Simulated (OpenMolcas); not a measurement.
# Pt⁴⁺ among point charges: CASSCF and CASPT2 levels and susceptibility, part 2 of 2

How does a field of 8 point charges split the states of Pt⁴⁺, and what χT follows?

OpenMolcas 26.06; ANO-RCC-VTZP, DKH2, active space 6 electrons in 5 orbitals (5d), orbitals: per spin and parity. Surroundings: 8 point charges of -1.2 e arranged as a cube (Oh), 1.98 Å from the ion. The steps go on from the part before.

## 7. CASPT2: IPEA 0.25, imaginary shift 0.1 (closed shells correlated: 5s 5p)

a.inp

```
>>> COPY JOB001 $Project.JobIph
&CASPT2
Multistate=5 1 2 3 4 5
NoMult
Frozen=14 16
IPEA=0.25
Imaginary=0.1
MaxIter=60
WThr=0.0 0.3 0.05
PrWF=0.5
NoMix
>>> COPY JOB002 $Project.JobIph
&CASPT2
Multistate=45 1 2 3 4 5 6 7 8 9 10 11 12 13 14 15 16 17 18 19 20 21 22
23 24 25 26 27 28 29 30 31 32 33 34 35 36 37 38 39 40 41 42 43 44 45
NoMult
Frozen=14 16
IPEA=0.25
Imaginary=0.1
MaxIter=60
WThr=0.0 0.3 0.05
PrWF=0.5
NoMix
>>> COPY JOB003 $Project.JobIph
&CASPT2
Multistate=50 1 2 3 4 5 6 7 8 9 10 11 12 13 14 15 16 17 18 19 20 21 22
23 24 25 26 27 28 29 30 31 32 33 34 35 36 37 38 39 40 41 42 43 44 45 46
47 48 49 50
NoMult
Frozen=14 16
IPEA=0.25
Imaginary=0.1
MaxIter=60
WThr=0.0 0.3 0.05
PrWF=0.5
NoMix
```

Output:

```text
Orbital specifications:
      -----------------------

      Symmetry species                           1   2
                                                ag  au
      Frozen orbitals                           14  16
      Inactive orbitals                          1   3
      Active orbitals                            5   0
      Secondary orbitals                        22  23
      Deleted orbitals                           0   0
      Number of basis functions                 42  42
Type of calculation                        SS-CASPT2
      Fock operator                              state-specific
      IPEA shift                                 0.25
      Real shift                                 0.00
      Imaginary shift                            0.10
      The input orbitals will be transformed to quasi-canonical
Reference energy:      -18402.6681071612
      E2 (Non-variational):      -0.3352480705
      Shift correction:          -0.0001037800
      E2 (Variational):          -0.3353518505
      Total energy:          -18403.0034590117
      Residual norm:              0.0000000732
      Reference weight:           0.95029
      Contributions to the CASPT2 correlation energy
      Active & Virtual Only:         -0.0957116793
      One Inactive Excited:          -0.1630644011
      Two Inactive Excited:          -0.0764719901
Reference energy:      -18402.6681071612
      E2 (Non-variational):      -0.3352649751
      Shift correction:          -0.0001043571
      E2 (Variational):          -0.3353693322
      Total energy:          -18403.0034764934
      Residual norm:              0.0000000756
      Reference weight:           0.95026
      Contributions to the CASPT2 correlation energy
      Active & Virtual Only:         -0.0957289181
      One Inactive Excited:          -0.1630640596
      Two Inactive Excited:          -0.0764719975
::    CASPT2 Root  1     Total energy: -18403.00345901
::    CASPT2 Root  2     Total energy: -18403.00347649
::    CASPT2 Root  3     Total energy: -18402.98065666
::    CASPT2 Root  4     Total energy: -18402.98008927
::    CASPT2 Root  5     Total energy: -18402.98066141
Orbital specifications:
      -----------------------

      Symmetry species                           1   2
                                                ag  au
      Frozen orbitals                           14  16
      Inactive orbitals                          1   3
      Active orbitals                            5   0
      Secondary orbitals                        22  23
      Deleted orbitals                           0   0
      Number of basis functions                 42  42
Type of calculation                        SS-CASPT2
      Fock operator                              state-specific
      IPEA shift                                 0.25
      Real shift                                 0.00
      Imaginary shift                            0.10
      The input orbitals will be transformed to quasi-canonical
Reference energy:      -18402.5904031506
      E2 (Non-variational):      -0.3403171661
      Shift correction:          -0.0001001716
      E2 (Variational):          -0.3404173377
      Total energy:          -18402.9308204882
      Residual norm:              0.0000005680
      Reference weight:           0.94982
      Contributions to the CASPT2 correlation energy
      Active & Virtual Only:         -0.0994510900
      One Inactive Excited:          -0.1647290190
      Two Inactive Excited:          -0.0761370570
Reference energy:      -18402.5904031505
      E2 (Non-variational):      -0.3403569959
      Shift correction:          -0.0001001734
      E2 (Variational):          -0.3404571693
      Total energy:          -18402.9308603199
      Residual norm:              0.0000006373
      Reference weight:           0.94982
      Contributions to the CASPT2 correlation energy
      Active & Virtual Only:         -0.0994673731
      One Inactive Excited:          -0.1647412820
      Two Inactive Excited:          -0.0761483408
::    CASPT2 Root  1     Total energy: -18402.93082049
::    CASPT2 Root  2     Total energy: -18402.93086032
::    CASPT2 Root  3     Total energy: -18402.93096595
::    CASPT2 Root  4     Total energy: -18402.91988005
::    CASPT2 Root  5     Total energy: -18402.91981147
::    CASPT2 Root  6     Total energy: -18402.91531395
::    CASPT2 Root  7     Total energy: -18402.91512789
::    CASPT2 Root  8     Total energy: -18402.91498975
::    CASPT2 Root  9     Total energy: -18402.91315090
::    CASPT2 Root 10     Total energy: -18402.91329667
::    CASPT2 Root 11     Total energy: -18402.91319102
::    CASPT2 Root 12     Total energy: -18402.91015576
::    CASPT2 Root 13     Total energy: -18402.90781362
::    CASPT2 Root 14     Total energy: -18402.89677493
::    CASPT2 Root 15     Total energy: -18402.89663438
::    CASPT2 Root 16     Total energy: -18402.89676430
::    CASPT2 Root 17     Total energy: -18402.89400150
::    CASPT2 Root 18     Total energy: -18402.89400609
::    CASPT2 Root 19     Total energy: -18402.89397363
::    CASPT2 Root 20     Total energy: -18402.89833108
::    CASPT2 Root 21     Total energy: -18402.89810664
::    CASPT2 Root 22     Total energy: -18402.89165003
::    CASPT2 Root 23     Total energy: -18402.89135153
::    CASPT2 Root 24     Total energy: -18402.89137542
::    CASPT2 Root 25     Total energy: -18402.87440738
::    CASPT2 Root 26     Total energy: -18402.87382826
::    CASPT2 Root 27     Total energy: -18402.87438268
::    CASPT2 Root 28     Total energy: -18402.87968916
::    CASPT2 Root 29     Total energy: -18402.87946948
::    CASPT2 Root 30     Total energy: -18402.87961948
Orbital specifications:
      -----------------------

      Symmetry species                           1   2
                                                ag  au
      Frozen orbitals                           14  16
      Inactive orbitals                          1   3
      Active orbitals                            5   0
      Secondary orbitals                        22  23
      Deleted orbitals                           0   0
      Number of basis functions                 42  42
Type of calculation                        SS-CASPT2
      Fock operator                              state-specific
      IPEA shift                                 0.25
      Real shift                                 0.00
      Imaginary shift                            0.10
      The input orbitals will be transformed to quasi-canonical
Reference energy:      -18402.5451267919
      E2 (Non-variational):      -0.3444711606
      Shift correction:          -0.0001136817
      E2 (Variational):          -0.3445848423
      Total energy:          -18402.8897116342
      Residual norm:              0.0000005171
      Reference weight:           0.94825
      Contributions to the CASPT2 correlation energy
      Active & Virtual Only:         -0.1028942227
      One Inactive Excited:          -0.1656380455
      Two Inactive Excited:          -0.0759388924
Reference energy:      -18402.5451267919
      E2 (Non-variational):      -0.3445123376
      Shift correction:          -0.0001137172
      E2 (Variational):          -0.3446260548
      Total energy:          -18402.8897528467
      Residual norm:              0.0000005242
      Reference weight:           0.94824
      Contributions to the CASPT2 correlation energy
      Active & Virtual Only:         -0.1029089326
      One Inactive Excited:          -0.1656605759
      Two Inactive Excited:          -0.0759428291
::    CASPT2 Root  1     Total energy: -18402.88971163
::    CASPT2 Root  2     Total energy: -18402.88975285
::    CASPT2 Root  3     Total energy: -18402.89040133
::    CASPT2 Root  4     Total energy: -18402.88839754
::    CASPT2 Root  5     Total energy: -18402.88851054
::    CASPT2 Root  6     Total energy: -18402.87841888
::    CASPT2 Root  7     Total energy: -18402.87868927
::    CASPT2 Root  8     Total energy: -18402.87715479
::    CASPT2 Root  9     Total energy: -18402.87730624
::    CASPT2 Root 10     Total energy: -18402.87729368
::    CASPT2 Root 11     Total energy: -18402.87283533
::    CASPT2 Root 12     Total energy: -18402.87288410
::    CASPT2 Root 13     Total energy: -18402.87255620
::    CASPT2 Root 14     Total energy: -18402.85752970
::    CASPT2 Root 15     Total energy: -18402.85736407
::    CASPT2 Root 16     Total energy: -18402.85754171
::    CASPT2 Root 17     Total energy: -18402.86102345
::    CASPT2 Root 18     Total energy: -18402.86105816
::    CASPT2 Root 19     Total energy: -18402.85066742
::    CASPT2 Root 20     Total energy: -18402.85068001
::    CASPT2 Root 21     Total energy: -18402.85014433
::    CASPT2 Root 22     Total energy: -18402.83837209
::    CASPT2 Root 23     Total energy: -18402.83887959
::    CASPT2 Root 24     Total energy: -18402.83887608
::    CASPT2 Root 25     Total energy: -18402.83145450
::    CASPT2 Root 26     Total energy: -18402.83117312
::    CASPT2 Root 27     Total energy: -18402.83154074
::    CASPT2 Root 28     Total energy: -18402.82072033
::    CASPT2 Root 29     Total energy: -18402.82377786
::    CASPT2 Root 30     Total energy: -18402.82373684
```

This run: 28 s of run time, 1 thread, shared host.

SS-CASPT2: lowest energy less the reference's lowest, -0.3354 hartree; reference weights 0.935 to 0.950.

States without spin-orbit coupling:

| state | degeneracy | E (cm-1) | free-ion L (%) |
| --- | --- | --- | --- |
| 5E | 2 | 0 | D (100) |
| 5T2 | 3 | 5048 | D (100) |
| 3T1 | 3 | 15931 | H (63) |
| 3E | 2 | 18353 | H (94) |
| 3T1 | 3 | 19385 | H (44) |
| 3T2 | 3 | 19809 | H (59) |
| 3A2 | 1 | 20480 | F (100) |
| 3A1 | 1 | 20994 | G (100) |
| 3E | 2 | 23099 | G (83) |
| 3T1 | 3 | 23427 | H (70) |
| 3T2 | 3 | 24027 | F (48) |
| 3T1 | 3 | 24583 | G (66) |
| 1T2 | 3 | 24913 | I (56) |
| 1E | 2 | 25243 | I (87) |
| 3T2 | 3 | 27187 | G (81) |
| 1A1 | 1 | 27386 | I (43) |
| 1A2 | 1 | 27445 | I (99) |
| 1T2 | 3 | 27701 | I (55) |
| 3E | 2 | 28300 | D (86) |
| 3T1 | 3 | 28370 | F (43) |
| 1T1 | 3 | 28687 | I (57) |
| 3T2 | 3 | 29394 | D (94) |
| 1E | 2 | 31259 | G (83) |
| 1T2 | 3 | 32041 | I (86) |

With spin-orbit coupling:

| E (cm-1) | Degeneracy | Label | 2S+1 |
| --- | --- | --- | --- |
| 0 | 1 | A1 | 5 |
| 190 | 2 | E | 5 |
| 270 | 3 | T1 | 5 |
| 810 | 3 | T2 | 5 |
| 6020 | 1 | A2 | 5 |
| 6910 | 3 | T2 | 5 |
| 7270 | 2 | E | 5 |
| 9750 | 3 | T2 | 5 |
| 10010 | 3 | T1 | 5 |
| 12800 | 1 | A1 | 5 |
| 12810 | 3 | T1 | 5 |
| 15640 | 3 | T2 | 3 |
| 17530 | 2 | E | 3 |
| 18220 | 3 | T1 | 3 |
| 18740 | 1 | A1 | 3 |
| 21520 | 2 | E | 3 |
| 21930 | 3 | T2 | 3 |
| 22010 | 3 | T1 | 3 |
| 22300 | 3 | T2 | 3 |
| 22550 | 3 | T1 | 3 |
| 22780 | 2 | E | 3 |
| 22800 | 1 | A1 | 3 |
| 22900 | 1 | A2 | 3 |
| 23120 | 3 | T1 | 3 |

Powder χT (cm³ K/mol): 0.05 at 2 K, 0.13 at 5 K, 0.27 at 10 K, 0.53 at 20 K, 1.34 at 50 K, 2.66 at 100 K, 3.50 at 150 K, 3.93 at 200 K, 4.18 at 250 K, 4.34 at 300 K.

A ligand-field fit to the states below 45000 cm-1 gives 10Dq = -4806 cm-1, B = 668 cm-1 and C = 3711 cm-1 (C/B = 5.56), with a deviation of 314 cm-1.

## 8. The methods side by side

A. CASSCF
B. SS-CASPT2, IPEA 0.25, imaginary shift 0.1 (closed shells correlated: 5s 5p)

| method | ground state | first state of that spin (cm-1) | first gap with spin-orbit (cm-1) | χT at 300 K |
| --- | --- | --- | --- | --- |
| A | 5E | 5T2 5036 | 259.7 | 4.40 |
| B | 5E | 5T2 5048 | 190.7 | 4.34 |

## 9. Summary of results

This closing draws on all 2 parts.

| quantity | value |
| --- | --- |
| method | SS-CASPT2, IPEA 0.25, imaginary shift 0.1 (closed shells correlated: 5s 5p) |
| spin-free ground state | 5E, 2-fold in its orbital part |
| first state of the same spin within the active space | 5T2 at 5050 cm⁻¹ |
| lowest level | 1-fold A1 |
| next level | 190.7 cm⁻¹ |
| χT at 300 K | 4.34 cm³ K/mol |
| effective moment at 300 K | 5.89 μB |

Cost by method:

| method | time of its own steps | time with the reference |
| --- | --- | --- |
| A. CASSCF | 35 s | 35 s |
| B. SS-CASPT2, IPEA 0.25, imaginary shift 0.1, +5s 5p | 28 s | 64 s |

Times are of one thread on a shared host.

The spin-free ground state (5E) comes to 100 % from free-ion D terms and keeps the highest spin of the shell. χT at 300 K is 4.34, against 3.01 cm³ K/mol for the spin alone, so orbital moment adds to it. An active space of the d shell alone favours high spin; real ions in strong fields can be low spin. A ligand-field fit to the states below 45000 cm-1 gives 10Dq = -4806 cm-1, B = 668 cm-1 and C = 3711 cm-1 (C/B = 5.56), with a deviation of 314 cm-1. CASPT2 does not keep the components of a term degenerate, and the means are used. An orbital doublet at a regular site is open to a Jahn-Teller distortion, which this geometry leaves out. The field of point charges can differ much from that of real complexes. With metal d orbitals alone active, the gaps between spin states are rough; where two lie within a few thousand cm-1, their order is open. This is an electrostatic model: the charges have no orbitals.

Timing: of two timed runs behind this, the shorter took 28 s of wall time and the longer 35 s, on one thread (processor not recorded).
